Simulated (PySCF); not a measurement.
# C6H11N: runs on many settings, part 2 of 2

PySCF 2.14.0. Atoms count from 0. The steps go on from the part before.

### Step 5. NMR shieldings: PBE0/pcSseg-1

Job settings and geometry (Å):

```
{"job": {"kind": "nmr", "xc": "PBE0", "basis": "pcSseg-1", "pop": true, "grid": 4}, "charge": 0, "multiplicity": 1}
C      2.375780    -0.641325    -0.399502
C      0.915497    -0.395734    -0.175535
N      0.132807    -1.380978    -0.182060
C     -1.280562    -1.227829     0.025327
C     -1.806568     0.203649    -0.103214
C     -0.874520     1.144746     0.652770
C      0.517228     1.047786     0.033010
H      2.741618    -0.015111    -1.211841
H      2.936820    -0.387869     0.499260
H      2.542965    -1.686537    -0.640893
H     -1.494530    -1.623001     1.025529
H     -1.775765    -1.889093    -0.693261
H     -1.829207     0.489629    -1.157535
H     -2.823162     0.260785     0.288211
H     -0.830631     0.844917     1.702792
H     -1.241328     2.172609     0.610466
H      0.523472     1.543402    -0.943268
H      1.261325     1.546273     0.658088
```

Method: GIAO PBE0/pcSseg-1 NMR shielding, non-relativistic, gas phase.

What it wrote:

```text
coarse grid: 14400 points
cycle   1  E = -289.5254626562  dE =  8.678e-01  |g| = 4.445e-01  |ddm| = 3.704e+00
cycle   2  E = -289.4991032737  dE =  2.636e-02  |g| = 5.809e-01  |ddm| = 1.116e+00
cycle   3  E = -289.5750776583  dE = -7.597e-02  |g| = 1.279e-01  |ddm| = 6.749e-01
cycle   4  E = -289.5783458248  dE = -3.268e-03  |g| = 4.042e-02  |ddm| = 1.213e-01
cycle   5  E = -289.5787101117  dE = -3.643e-04  |g| = 6.888e-03  |ddm| = 4.495e-02
cycle   6  E = -289.5787193929  dE = -9.281e-06  |g| = 2.417e-03  |ddm| = 8.635e-03
final grid: 372312 points
cycle   7  E = -289.6203028554  dE = -3.784e-05  |g| = 9.464e-03  |ddm| = 3.018e-02
cycle   8  E = -289.6202936574  dE =  9.198e-06  |g| = 1.134e-02  |ddm| = 1.954e-02
cycle   9  E = -289.6203263076  dE = -3.265e-05  |g| = 5.548e-04  |ddm| = 1.058e-02
cycle  10  E = -289.6203263656  dE = -5.806e-08  |g| = 2.481e-04  |ddm| = 6.235e-04
cycle  11  E = -289.6203263776  dE = -1.202e-08  |g| = 1.022e-04  |ddm| = 2.630e-04
cycle  12  E = -289.6203263797  dE = -2.068e-09  |g| = 3.295e-05  |ddm| = 1.156e-04
cycle  13  E = -289.6203263799  dE = -2.373e-10  |g| = 2.655e-06  |ddm| = 3.156e-05
converged SCF energy = -289.6203263799

GIAO shielding tensors (ppm)
atom      isotropic    diamagn.    paramagn.     s11        s22        s33       span
  0 C      155.719     248.226     -92.507    131.573    145.775    189.810     58.237
  1 C       18.093     255.679    -237.586    -86.040      6.950    133.367    219.407
  2 N      -91.470     330.303    -421.773   -417.074   -114.205    256.870    673.944
  3 C      133.687     245.629    -111.943    119.650    128.401    153.008     33.358
  4 C      161.270     249.876     -88.606    152.919    161.136    169.755     16.836
  5 C      163.229     247.413     -84.184    157.072    165.710    166.904      9.832
  6 C      154.730     251.231     -96.500    137.901    158.747    167.543     29.642
  7 H       29.804      29.059       0.745     26.541     28.907     33.965      7.425
  8 H       29.790      28.999       0.790     26.672     28.453     34.245      7.573
  9 H       29.663      28.855       0.808     26.052     27.977     34.959      8.907
 10 H       28.018      29.987      -1.968     24.591     26.800     32.664      8.073
 11 H       27.514      29.429      -1.915     23.373     26.456     32.713      9.339
 12 H       30.355      31.600      -1.245     26.654     28.430     35.980      9.326
 13 H       30.222      29.971       0.251     26.236     27.878     36.551     10.316
 14 H       30.321      31.380      -1.059     26.424     28.623     35.916      9.492
 15 H       29.935      30.226      -0.291     25.043     28.076     36.688     11.644
 16 H       29.845      31.751      -1.906     26.166     28.810     34.559      8.393
 17 H       29.749      31.844      -2.095     25.243     29.472     34.532      9.289
```

It took 45 s on 1 thread of Intel Xeon Platinum 8375C at 2.90GHz, shared host.

In short: δ C1 168.8, C3 53.2, C6 32.2, C0 31.2, H10 3.95, H7 1.96 ppm (means over like atoms).

### Step 6. Nuclear shieldings: PBE0/pcseg-1

Settings changed since step 5:

```diff
@@ -1,2 +1,2 @@
-{"job": {"kind": "nmr", "xc": "PBE0", "basis": "pcSseg-1", "pop": true, "grid": 4}, "charge": 0, "multiplicity": 1}
+{"job": {"kind": "nmr", "xc": "PBE0", "basis": "pcseg-1", "pop": true, "scf": {"damp": 0.2}}, "charge": 0, "multiplicity": 1}
 C      2.375780    -0.641325    -0.399502
```

With the program's defaults for keys left out, this is: GIAO PBE0/pcseg-1 NMR shielding, non-relativistic, gas phase.

What it wrote:

```text
damping 0.20 in the first 6 cycles
final grid: 137336 points
cycle   1  E = -289.5537689840  dE =  8.704e-01  |g| = 4.004e-01  |ddm| = 4.097e+00
cycle   2  E = -289.5684625944  dE = -1.469e-02  |g| = 3.573e-01  |ddm| = 8.736e-01
cycle   3  E = -289.5610057541  dE =  7.457e-03  |g| = 4.080e-01  |ddm| = 7.497e-01
cycle   4  E = -289.5349517818  dE =  2.605e-02  |g| = 5.293e-01  |ddm| = 9.204e-01
cycle   5  E = -289.4907927609  dE =  4.416e-02  |g| = 6.970e-01  |ddm| = 1.168e+00
cycle   6  E = -289.1809594522  dE =  3.098e-01  |g| = 1.329e+00  |ddm| = 2.258e+00
cycle   7  E = -288.4949737675  dE =  6.860e-01  |g| = 2.204e+00  |ddm| = 3.350e+00
cycle   8  E = -289.5935434944  dE = -1.099e+00  |g| = 1.352e-01  |ddm| = 1.824e+00
cycle   9  E = -289.5969792962  dE = -3.436e-03  |g| = 6.791e-02  |ddm| = 1.960e-01
cycle  10  E = -289.5980958986  dE = -1.117e-03  |g| = 8.837e-03  |ddm| = 8.074e-02
cycle  11  E = -289.5981141671  dE = -1.827e-05  |g| = 2.438e-03  |ddm| = 1.701e-02
cycle  12  E = -289.5981154552  dE = -1.288e-06  |g| = 7.654e-04  |ddm| = 2.861e-03
cycle  13  E = -289.5981156095  dE = -1.543e-07  |g| = 1.100e-04  |ddm| = 9.911e-04
cycle  14  E = -289.5981156125  dE = -3.064e-09  |g| = 3.728e-05  |ddm| = 2.255e-04
cycle  15  E = -289.5981156129  dE = -3.214e-10  |g| = 1.112e-05  |ddm| = 4.718e-05
converged SCF energy = -289.5981156129

GIAO shielding tensors (ppm)
atom      isotropic    diamagn.    paramagn.     s11        s22        s33       span
  0 C      165.351     247.664     -82.313    140.758    155.856    199.439     58.681
  1 C       26.601     256.928    -230.326    -70.479      9.587    140.696    211.175
  2 N      -70.800     330.963    -401.763   -382.206    -94.047    263.851    646.057
  3 C      142.952     244.475    -101.524    129.231    136.241    163.384     34.153
  4 C      169.428     249.785     -80.357    161.130    170.325    176.828     15.698
  5 C      171.569     247.033     -75.464    164.848    174.235    175.624     10.776
  6 C      162.614     250.688     -88.074    146.291    164.503    177.048     30.756
  7 H       29.910      28.961       0.949     26.604     29.042     34.083      7.479
  8 H       29.894      28.888       1.006     26.735     28.583     34.364      7.629
  9 H       29.742      28.747       0.996     26.119     28.100     35.007      8.888
 10 H       28.130      29.781      -1.652     24.727     26.928     32.734      8.007
 11 H       27.652      29.333      -1.681     23.530     26.633     32.792      9.262
 12 H       30.501      31.511      -1.010     26.939     28.509     36.054      9.116
 13 H       30.376      30.198       0.178     26.465     27.999     36.663     10.199
 14 H       30.452      31.270      -0.817     26.714     28.648     35.994      9.280
 15 H       30.062      30.390      -0.328     25.202     28.200     36.784     11.583
 16 H       30.005      31.697      -1.692     26.401     28.965     34.650      8.249
 17 H       29.901      31.945      -2.043     25.429     29.649     34.626      9.197
```

Run time: 24 s. Hardware: 1 thread of Intel Xeon Platinum 8375C at 2.90GHz, shared host.

In short: δ C1 170.4, C3 54.0, C6 34.3, C0 31.6, H10 3.98, H7 2.02 ppm (means over like atoms).

### Step 7. Run by run: NMR shifts

Shifts (ppm) of some atoms, chosen among heavy atoms and hydrogens apart, means over like atoms, with basis size and wall time:

| run | C1 | C6 | C4 | C5 | H10 | H7 | N2 | functions | time |
| --- | --- | --- | --- | --- | --- | --- | --- | --- | --- |
| CAM-B3LYP/pcSseg-1 | 172.2 | 32.7 | 26.3 | 23.9 | 3.90 | 1.95 | 366.7 | 174 | 81 s |
| PBE0/pcSseg-1 | 168.8 | 32.2 | 25.7 | 23.7 | 3.95 | 1.96 | 359.2 | 174 | 45 s |
| PBE0/pcseg-1 | 170.4 | 34.3 | 27.5 | 25.4 | 3.98 | 2.02 | 341.7 | 153 | 24 s |

### Step 8. Outcome

This closing draws on all 2 parts.

| quantity | value |
| --- | --- |
| lowest singlet (BP86/MINI) | 4.68 eV (265 nm), f = 0.004 |
| surface potential, least and greatest | -1.72 V and 0.70 V |
| 13C shifts against TMS (CAM-B3LYP/pcSseg-1) | 172.2, 53.3, 32.7, 31.4, 26.3, 23.9 ppm |
| 1H shifts against TMS (CAM-B3LYP/pcSseg-1, means over atoms taken as alike) | 3.90, 1.95, 1.89, 1.57, 1.43 ppm |
| 15N shifts against NH3 (CAM-B3LYP/pcSseg-1) | 366.7 ppm |
| range of the shift of N2 | 341.7 to 366.7 ppm |
| property runs in this session | 5, of which 1 failed and 1 gave unsound results |

Single values in the summary come from the first run of each kind that ended normally (BP86/MINI; CAM-B3LYP/pcSseg-1), which need not be the best level. A minimal basis gives no usable values, so read them as a test of settings alone. The lowest singlet, at 4.68 eV, is HOMO→LUMO 0.99 and is weak. By nearest atom (BP86/MINI), the HOMO sits on N2 71 % and the LUMO on N2 41 %; C1 40 %. H10, H11 (mean) (hydrogen on an sp3 CH2 bonded to N) lies farthest downfield among hydrogen, at 3.90 ppm; its carbon carries N, hence the downfield position. At CAM-B3LYP/pcSseg-1: Shielding is most anisotropic at N2 (span 684 ppm, paramagnetic term -429 ppm). Across the 3 runs the shift of N2 moves most, between 341.7 (PBE0/pcseg-1) and 366.7 ppm (CAM-B3LYP/pcSseg-1).
